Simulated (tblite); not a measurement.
# C3H9AlO (SMILES C[CH2][Al]([CH3])[OH]) at IPEA1-xTB

What is the vertical ionisation energy of C3H9AlO at IPEA1-xTB? 

Program for the calculation: tblite 0.8.0.

18 further runs of the same task are left out: 18 set aside as unsound or not needed.

### Step 1. Starting point

C3H9AlO has 14 atoms, charge 0, and is taken as a singlet. As SMILES, `C[CH2][Al]([CH3])[OH]`. The coordinates come from a PBE0-D4/def2-TZVP relaxation. This is one conformer, not always the lowest.

Bond lengths: C1–C2 1.530 Å, C2–Al3 1.963 Å, Al3–C4 1.946 Å, Al3–O5 1.705 Å, C1–H6 1.094 Å, C1–H7 1.094 Å, C1–H8 1.094 Å, C2–H9 1.098 Å, C2–H10 1.098 Å, C4–H11 1.095 Å, C4–H12 1.092 Å, C4–H13 1.095 Å, O5–H14 0.956 Å. Some angles: C1–C2–Al3 115.3°, C2–Al3–C4 123.9°, C2–Al3–O5 120.0°, C4–Al3–O5 116.2°, C1–C2–H9 110.0°, C1–C2–H10 110.0°, Al3–C2–H9 108.1°, Al3–C2–H10 108.3°, C2–C1–H6 111.7°, C2–C1–H7 111.7°.

### Step 2. Energy and gradient at IPEA1-xTB

The input, geom.xyz:

```xyz
14

C     -0.997800    -0.201600     1.668000
C      0.455400     0.026500     1.248900
Al     0.763600     0.141900    -0.686300
C     -0.639000    -0.052300    -2.021900
O      2.335600     0.425000    -1.282800
H     -1.650100     0.605100     1.321900
H     -1.398800    -1.129100     1.249600
H     -1.111900    -0.263300     2.754600
H      1.091800    -0.773800     1.649300
H      0.842100     0.942600     1.714600
H     -1.113200    -1.037400    -1.958700
H     -0.252900     0.069400    -3.036400
H     -1.436600     0.682800    -1.873500
H      3.098700     0.535200    -0.718400
```

The input, job.py:

```python
import json
import numpy as np
from ase.io import read
from tblite.ase import TBLite
from ase.units import Hartree
from ase.units import Debye

atoms = read("geom.xyz")
start = atoms.get_positions()

atoms.calc = TBLite(
    method="IPEA1-xTB",
    multiplicity=1,
    accuracy=0.1,
    spin_polarization=1.0,
    verbosity=0,
)
print(f"Potential energy: {atoms.get_potential_energy() / Hartree:.6f} Eh")
print(f"Dipole: {np.linalg.norm(atoms.get_dipole_moment()) / Debye:.4f} D")
print("Charges:", np.round(atoms.get_charges(), 4))
print("Forces (eV/angstrom):")
for a, F in zip(atoms, atoms.get_forces()):
    print(f"{a.symbol:<2} {F[0]:11.6f} {F[1]:11.6f} {F[2]:11.6f}")
json.dump(dict(energy=atoms.get_potential_energy(), forces=atoms.get_forces().tolist(), dipole=atoms.get_dipole_moment().tolist(), charges=atoms.get_charges().tolist(),
               symbols=atoms.get_chemical_symbols(), start=start.tolist(), final=atoms.positions.tolist()), open("results.json", "w"))
```

The run is started by

```sh
python job.py
```

Output:

```text
Potential energy: -18.374717 Eh
Dipole: 1.9394 D
Charges: [-0.0613 -0.1091  0.2652 -0.1253 -0.3998  0.0229  0.0231  0.019   0.0257
  0.0257  0.0323  0.0365  0.0321  0.2129]
Forces (eV/angstrom):
C    -0.240353   -0.040213    0.216373
C     0.144721    0.029385   -0.130768
Al    0.365861    0.077175   -0.355056
C     0.404038    0.053543    0.109361
O    -0.796174   -0.142900    0.278251
H     0.013062    0.107171   -0.028743
H     0.041621   -0.097388   -0.035952
H     0.107044    0.013195    0.021047
H     0.008659   -0.224924    0.369955
H    -0.054588    0.187862    0.385963
H    -0.206165   -0.264306   -0.132237
H    -0.181017   -0.006261   -0.509804
H    -0.291989    0.190283   -0.109611
H     0.685280    0.117379   -0.078781
```

Wall time 1.8 s (1 thread of Intel Xeon at 2.50GHz (Skylake/Cascade Lake), shared host); peak memory 0.089 GiB.

### Step 3. The doublet cation

The input, calc.py:

```python
"""IPEA1-xTB energy and gradient with ASE"""
import json
import numpy as np
from ase import Atoms
from tblite.ase import TBLite
from ase.units import kJ, mol as mol_
from ase.units import Debye

molecule = Atoms(
    symbols=["C", "C", "Al", "C", "O", "H", "H", "H", "H", "H", "H", "H", "H", "H"],
    positions=[
        [-0.997800, -0.201600, 1.668000],
        [0.455400, 0.026500, 1.248900],
        [0.763600, 0.141900, -0.686300],
        [-0.639000, -0.052300, -2.021900],
        [2.335600, 0.425000, -1.282800],
        [-1.650100, 0.605100, 1.321900],
        [-1.398800, -1.129100, 1.249600],
        [-1.111900, -0.263300, 2.754600],
        [1.091800, -0.773800, 1.649300],
        [0.842100, 0.942600, 1.714600],
        [-1.113200, -1.037400, -1.958700],
        [-0.252900, 0.069400, -3.036400],
        [-1.436600, 0.682800, -1.873500],
        [3.098700, 0.535200, -0.718400],
    ],
)
start = molecule.get_positions()

molecule.calc = TBLite(
    method="IPEA1-xTB",
    charge=1,
    multiplicity=2,
    accuracy=0.1,
    spin_polarization=1.0,
)
print(f"Potential energy: {molecule.get_potential_energy() / (kJ / mol_):.6f} kJ/mol")
print(f"Dipole: {np.linalg.norm(molecule.get_dipole_moment()) / Debye:.4f} D")
print("Charges:", np.round(molecule.get_charges(), 4))
print("Forces (eV/angstrom):")
for a, F in zip(molecule, molecule.get_forces()):
    print(f"{a.symbol:<2} {F[0]:11.6f} {F[1]:11.6f} {F[2]:11.6f}")
json.dump(dict(energy=molecule.get_potential_energy(), forces=molecule.get_forces().tolist(), dipole=molecule.get_dipole_moment().tolist(), charges=molecule.get_charges().tolist(),
               symbols=molecule.get_chemical_symbols(), start=start.tolist(), final=molecule.positions.tolist()), open("results.json", "w"))
```

The run is started by

```sh
python calc.py
```

Output:

```text
------------------------------------------------------------
  cycle        total energy    energy error   density error
------------------------------------------------------------
      1     -17.55841021787  -1.7814512E+01   3.6791133E-01
      2     -17.84854867183  -2.9013845E-01   1.7533297E-01
      3     -17.83375016515   1.4798507E-02   1.2271330E-01
      4     -17.89516662736  -6.1416462E-02   2.2969753E-02
      5     -17.90262471698  -7.4580896E-03   7.2883728E-03
      6     -17.90301419036  -3.8947338E-04   5.2414673E-03
      7     -17.90319560072  -1.8141036E-04   3.2042627E-03
      8     -17.90329598759  -1.0038687E-04   1.0440529E-03
      9     -17.90329445006   1.5375315E-06   7.4123770E-04
     10     -17.90330314546  -8.6953963E-06   8.2797438E-05
     11     -17.90330312512   2.0334731E-08   8.7673679E-05
     12     -17.90330321936  -9.4237713E-08   2.5028540E-05
     13     -17.90330322549  -6.1301719E-09   1.4571849E-05
     14     -17.90330322814  -2.6446614E-09   5.2988144E-06
     15     -17.90330322850  -3.6629899E-10   3.3337299E-07
------------------------------------------------------------

 total:                                   0.044 sec
Potential energy: -47005.116159 kJ/mol
Dipole: 1.6168 D
Charges: [-0.0492 -0.0186  0.4507 -0.0546 -0.3517  0.0708  0.0708  0.1023  0.1056
  0.1057  0.0961  0.1122  0.0955  0.2643]
Forces (eV/angstrom):
C     0.153486    0.066111   -0.949412
C    -1.109579   -0.265930    2.587999
Al    1.264679    0.256649   -1.316055
C    -0.823013   -0.144452   -0.305799
O    -1.569041   -0.290789    0.865992
H     0.036814    0.161738    0.095490
H     0.081076   -0.153607    0.085937
H     0.424988    0.061516   -0.046779
H     0.095273   -0.264486   -0.569801
H     0.006988    0.320999   -0.551044
H     0.106239   -0.210782    0.169857
H     0.406309    0.083002   -0.075653
H     0.021115    0.222882    0.187027
H     0.904667    0.157149   -0.177759
```

It took 0.49 s on 1 thread of Intel Xeon at 2.50GHz (Skylake/Cascade Lake), shared host.

### Step 4. Results

Level: IPEA1-xTB.

| quantity | value |
| --- | --- |
| singlet C3H9AlO: total energy | -18.37472 Eh |
| singlet C3H9AlO: dipole moment | 1.94 D |
| singlet C3H9AlO: largest force on an atom | 0.855 eV/Å |
| doublet cation: total energy | -17.90330 Eh |
| doublet cation: largest force on an atom | 2.828 eV/Å |
| vertical ionisation energy (to the doublet cation) | 12.828 eV |

In words: Removing an electron at fixed nuclei costs 12.83 eV (1238 kJ/mol). The largest force (singlet C3H9AlO) is 0.86 eV/Å: the shape isn't a stationary point for this species at this level. xTB total energies overstate such differences by several eV unless an empirical shift is taken off; none is applied here. Mulliken charges (singlet C3H9AlO) run from -0.40 on O5 to +0.27 on Al3.
